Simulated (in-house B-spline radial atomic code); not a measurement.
# Rn⁶⁷⁺: excited configurations

Wanted: excitation energies of Rn⁶⁷⁺ as differences of total energies (ΔSCF).

Program: in-house B-spline radial atomic code version 1. Level of theory: Dirac-Hartree-Fock, average of configuration, Fermi nucleus, basis-set limit. These are calculated values, not measurements, unless marked.

## 1. Starting point

```
element       : radon (Z = 86)
charge        : +67
electrons     : 19
configuration : [Ar] 3d1
Hamiltonian   : Dirac-Coulomb
nucleus       : Fermi, rms radius 5.691 fm
```

The outer shells:

[Ar] 3d1
```
[Ar] core
3d [↑ ][  ][  ][  ][  ]
```

The boxes draw the filling by Hund's rule, which heavy ions in jj coupling don't follow; these runs average over all states of the configuration.

Settings, as recorded:

```ini
Z = 86
electrons = 19.0
configuration = [Ar] 3d1
hamiltonian = dirac
method = hf
spin_polarised = False
nucleus = fermi
rms_radius = 5.6915
mass_number = 222
atomic_mass = 222.017576017
speed_of_light = 137.035999084
```

The reference is known from an earlier run: -18535.876319 hartree in all. Up to eight levels, counted from the top:

| orbital | occupation | energy (eV) | <r> (bohr) |
| --- | --- | --- | --- |
| 2s1/2 | 2 | -23437.1 | 0.06198 |
| 2p1/2 | 2 | -22761.2 | 0.05063 |
| 2p3/2 | 4 | -19963.6 | 0.05975 |
| 3s1/2 | 2 | -9126.46 | 0.1535 |
| 3p1/2 | 2 | -8848.06 | 0.1439 |
| 3p3/2 | 4 | -8120.14 | 0.1580 |
| 3d3/2 | 0.4 | -7804.39 | 0.1348 |
| 3d5/2 | 0.6 | -7645.28 | 0.1391 |

## 2. [Ne] 3s2 3p5 3d1 7s1

The settings differ from step 1 so:

```diff
@@ -2,3 +2,3 @@
 electrons = 19.0
-configuration = [Ar] 3d1
+configuration = [Ne] 3s2 3p5 3d1 7s1
 hamiltonian = dirac
```

The program writes no log. Results of the run, from its result record (rounded, main fields):

```text
status: converged
iterations: 7
energy [hartree]: {"total": -18281.1789774, "kinetic": 22438.1807792, "nuclear": -42352.4169193, "coulomb": 1840.72449875, "exact_exchange": -207.667336043}
breit [hartree]: {"gaunt": 27.52193, "retardation": -2.620584, "frequency_dependence": -0.6719966}
qed [hartree]: {"self_energy": 25.2631, "uehling": -5.737311, "wichmann_kroll": 0.2813461}
recoil [hartree]: 0.03117891
total_with_corrections [hartree]: -18237.1113164
orbitals [hartree, bohr; first row names the columns]:
  - ["name", "occ", "eps", "<r>"]
  - ["1s1/2", 2.0, -3846.9014, 0.015039]
  - ["2s1/2", 2.0, -867.21949, 0.061928]
  - ["2p1/2", 2.0, -842.55225, 0.050624]
  - ["2p3/2", 4.0, -739.54659, 0.059746]
  - ["3s1/2", 2.0, -339.23263, 0.15306]
  - ["3p1/2", 1.6667, -329.53011, 0.14335]
  - ["3p3/2", 3.3333, -302.5864, 0.15725]
  - ["3d3/2", 0.4, -291.24742, 0.13416]
  - ["3d5/2", 0.6, -285.34721, 0.13835]
  - ["7s1/2", 1.0, -52.578502, 0.96936]
sum_r [bohr^k]: {"-1": 492.5564, "1": 2.669399, "2": 1.293608}
energy_minus_base [hartree]: 254.697342
energy_minus_base_with_corrections [hartree]: 254.242291
```

It took 0.44 s on 1 thread, shared host.

energy_minus_base is the energy less that of the reference run.

## 3. Configuration [Ar] 6f1

The settings differ from step 2 so:

```diff
@@ -2,3 +2,3 @@
 electrons = 19.0
-configuration = [Ne] 3s2 3p5 3d1 7s1
+configuration = [Ar] 6f1
 hamiltonian = dirac
```

Main fields:

```text
status: converged
iterations: 7
energy [hartree]: {"total": -18318.1682264, "kinetic": 22502.4443865, "nuclear": -42458.1458777, "coulomb": 1851.55257381, "exact_exchange": -214.019308962}
breit [hartree]: {"gaunt": 27.80748, "retardation": -2.651136, "frequency_dependence": -0.6924974}
qed [hartree]: {"self_energy": 25.29194, "uehling": -5.736145, "wichmann_kroll": 0.2813671}
recoil [hartree]: 0.03132858
total_with_corrections [hartree]: -18273.8358878
orbitals [hartree, bohr; first row names the columns]:
  - ["name", "occ", "eps", "<r>"]
  - ["1s1/2", 2.0, -3845.9665, 0.015041]
  - ["2s1/2", 2.0, -867.14968, 0.061935]
  - ["2p1/2", 2.0, -842.42916, 0.050589]
  - ["2p3/2", 4.0, -739.49509, 0.05969]
  - ["3s1/2", 2.0, -339.33294, 0.15298]
  - ["3p1/2", 2.0, -329.22825, 0.14334]
  - ["3p3/2", 4.0, -302.22851, 0.15726]
  - ["6f5/2", 0.42857, -65.682625, 0.68663]
  - ["6f7/2", 0.57143, -65.411088, 0.69008]
sum_r [bohr^k]: {"-1": 493.7858, "1": 2.404147, "2": 0.7879753}
energy_minus_base [hartree]: 217.708093
energy_minus_base_with_corrections [hartree]: 217.51772
```

Wall time 0.36 s (1 thread, shared host).

## 4. Configuration [Ne] 3s2 3p5 3d1 7g1

The settings differ from step 3 so:

```diff
@@ -2,3 +2,3 @@
 electrons = 19.0
-configuration = [Ar] 6f1
+configuration = [Ne] 3s2 3p5 3d1 7g1
 hamiltonian = dirac
```

Main fields:

```text
status: converged
iterations: 7
energy [hartree]: {"total": -18276.1022197, "kinetic": 22427.0995029, "nuclear": -42336.6894669, "coulomb": 1841.03019565, "exact_exchange": -207.542451267}
breit [hartree]: {"gaunt": 27.49513, "retardation": -2.616693, "frequency_dependence": -0.672401}
qed [hartree]: {"self_energy": 25.23754, "uehling": -5.731625, "wichmann_kroll": 0.2810807}
recoil [hartree]: 0.03117378
total_with_corrections [hartree]: -18232.0780166
orbitals [hartree, bohr; first row names the columns]:
  - ["name", "occ", "eps", "<r>"]
  - ["1s1/2", 2.0, -3846.974, 0.015039]
  - ["2s1/2", 2.0, -867.20759, 0.061926]
  - ["2p1/2", 2.0, -842.56404, 0.050622]
  - ["2p3/2", 4.0, -739.54601, 0.059743]
  - ["3s1/2", 2.0, -339.15203, 0.15306]
  - ["3p1/2", 1.6667, -329.46374, 0.14334]
  - ["3p3/2", 3.3333, -302.51451, 0.15724]
  - ["3d3/2", 0.4, -291.18702, 0.13414]
  - ["3d5/2", 0.6, -285.28439, 0.13833]
  - ["7g7/2", 0.44444, -47.550167, 0.92367]
  - ["7g9/2", 0.55556, -47.462907, 0.92584]
sum_r [bohr^k]: {"-1": 492.3735, "1": 2.624823, "2": 1.212463}
energy_minus_base [hartree]: 259.774099
energy_minus_base_with_corrections [hartree]: 259.275591
```

Run time: 0.68 s. Hardware: 1 thread, shared host.

## 5. Configuration [Ne] 3s2 3p5 3d1 7d1

The settings differ from step 4 so:

```diff
@@ -2,3 +2,3 @@
 electrons = 19.0
-configuration = [Ne] 3s2 3p5 3d1 7g1
+configuration = [Ne] 3s2 3p5 3d1 7d1
 hamiltonian = dirac
```

Main fields:

```text
status: converged
iterations: 12
energy [hartree]: {"total": -18277.6200463, "kinetic": 22429.2808636, "nuclear": -42339.9839933, "coulomb": 1840.70616593, "exact_exchange": -207.623082478}
breit [hartree]: {"gaunt": 27.51148, "retardation": -2.620601, "frequency_dependence": -0.6723608}
qed [hartree]: {"self_energy": 25.23759, "uehling": -5.731504, "wichmann_kroll": 0.2810748}
recoil [hartree]: 0.03114258
total_with_corrections [hartree]: -18233.583229
orbitals [hartree, bohr; first row names the columns]:
  - ["name", "occ", "eps", "<r>"]
  - ["1s1/2", 2.0, -3846.9331, 0.015039]
  - ["2s1/2", 2.0, -867.20084, 0.061929]
  - ["2p1/2", 2.0, -842.54735, 0.050624]
  - ["2p3/2", 4.0, -739.53796, 0.059746]
  - ["3s1/2", 2.0, -339.22404, 0.15307]
  - ["3p1/2", 1.6667, -329.52894, 0.14335]
  - ["3p3/2", 3.3333, -302.58749, 0.15726]
  - ["3d3/2", 0.4, -290.77907, 0.13516]
  - ["3d5/2", 0.6, -284.85514, 0.13945]
  - ["7d3/2", 0.4, -49.74121, 0.98932]
  - ["7d5/2", 0.6, -49.355619, 0.998]
sum_r [bohr^k]: {"-1": 492.4118, "1": 2.695692, "2": 1.359445}
energy_minus_base [hartree]: 258.256273
energy_minus_base_with_corrections [hartree]: 257.770379
```

Wall time 0.73 s (1 thread, shared host).

## 6. Run with [Ne] 3s2 3p5 3d1 5g1

The settings differ from step 5 so:

```diff
@@ -2,3 +2,3 @@
 electrons = 19.0
-configuration = [Ne] 3s2 3p5 3d1 7d1
+configuration = [Ne] 3s2 3p5 3d1 5g1
 hamiltonian = dirac
```

Main fields:

```text
status: converged
iterations: 7
energy [hartree]: {"total": -18321.6234305, "kinetic": 22472.8433154, "nuclear": -42452.0828182, "coulomb": 1865.19573062, "exact_exchange": -207.579658351}
breit [hartree]: {"gaunt": 27.4958, "retardation": -2.61687, "frequency_dependence": -0.6723653}
qed [hartree]: {"self_energy": 25.23736, "uehling": -5.731596, "wichmann_kroll": 0.2810792}
recoil [hartree]: 0.03128687
total_with_corrections [hartree]: -18277.598733
orbitals [hartree, bohr; first row names the columns]:
  - ["name", "occ", "eps", "<r>"]
  - ["1s1/2", 2.0, -3845.6314, 0.015039]
  - ["2s1/2", 2.0, -865.86311, 0.061926]
  - ["2p1/2", 2.0, -841.21995, 0.050622]
  - ["2p3/2", 4.0, -738.20159, 0.059743]
  - ["3s1/2", 2.0, -337.81526, 0.15307]
  - ["3p1/2", 1.6667, -328.12546, 0.14335]
  - ["3p3/2", 3.3333, -301.18079, 0.15726]
  - ["3d3/2", 0.4, -289.84791, 0.13416]
  - ["3d5/2", 0.6, -283.94613, 0.13835]
  - ["5g7/2", 0.44444, -93.152777, 0.39877]
  - ["5g9/2", 0.55556, -92.919199, 0.4005]
sum_r [bohr^k]: {"-1": 493.7152, "1": 2.09981, "2": 0.4189424}
energy_minus_base [hartree]: 214.252889
energy_minus_base_with_corrections [hartree]: 213.754874
```

It took 0.54 s on 1 thread, shared host.

## 7. Energies above the reference

| net move | configuration | energy above the reference (eV) | with Breit, QED, recoil (eV) | largest <r> (bohr) |
| --- | --- | --- | --- | --- |
| 3p → 5g | [Ne] 3s2 3p5 3d1 5g1 | 5830.12 | 5816.57 | 0.400 |
| 3d → 6f | [Ar] 6f1 | 5924.14 | 5918.96 | 0.690 |
| 3p → 7s | [Ne] 3s2 3p5 3d1 7s1 | 6930.67 | 6918.29 | 0.969 |
| 3p → 7d | [Ne] 3s2 3p5 3d1 7d1 | 7027.51 | 7014.29 | 0.998 |
| 3p → 7g | [Ne] 3s2 3p5 3d1 7g1 | 7068.81 | 7055.25 | 0.926 |

Quantum defects of the promoted electron, δ = n − ζ/√(−2ε) with ζ = 68 and ε its orbital energy in hartree:

| promotion | δ |
| --- | --- |
| 3p → 5g | 0.015 |
| 3d → 6f | 0.060 |
| 3p → 7s | 0.369 |
| 3p → 7d | 0.166 |
| 3p → 7g | 0.023 |

What this shows: The lowest of them is 3p → 5g at 5830.12 eV and the highest 3p → 7g at 7068.81 eV. Of those tabulated, the defect is largest for 7s (0.37) and least for 5g (0.01); at this charge much of the defect is relativistic. Two partly filled shells share a symmetry and can mix in the average, which may lower the energy, for: 3p → 7d. These are averages over configurations, without correlation, not spectroscopic levels.
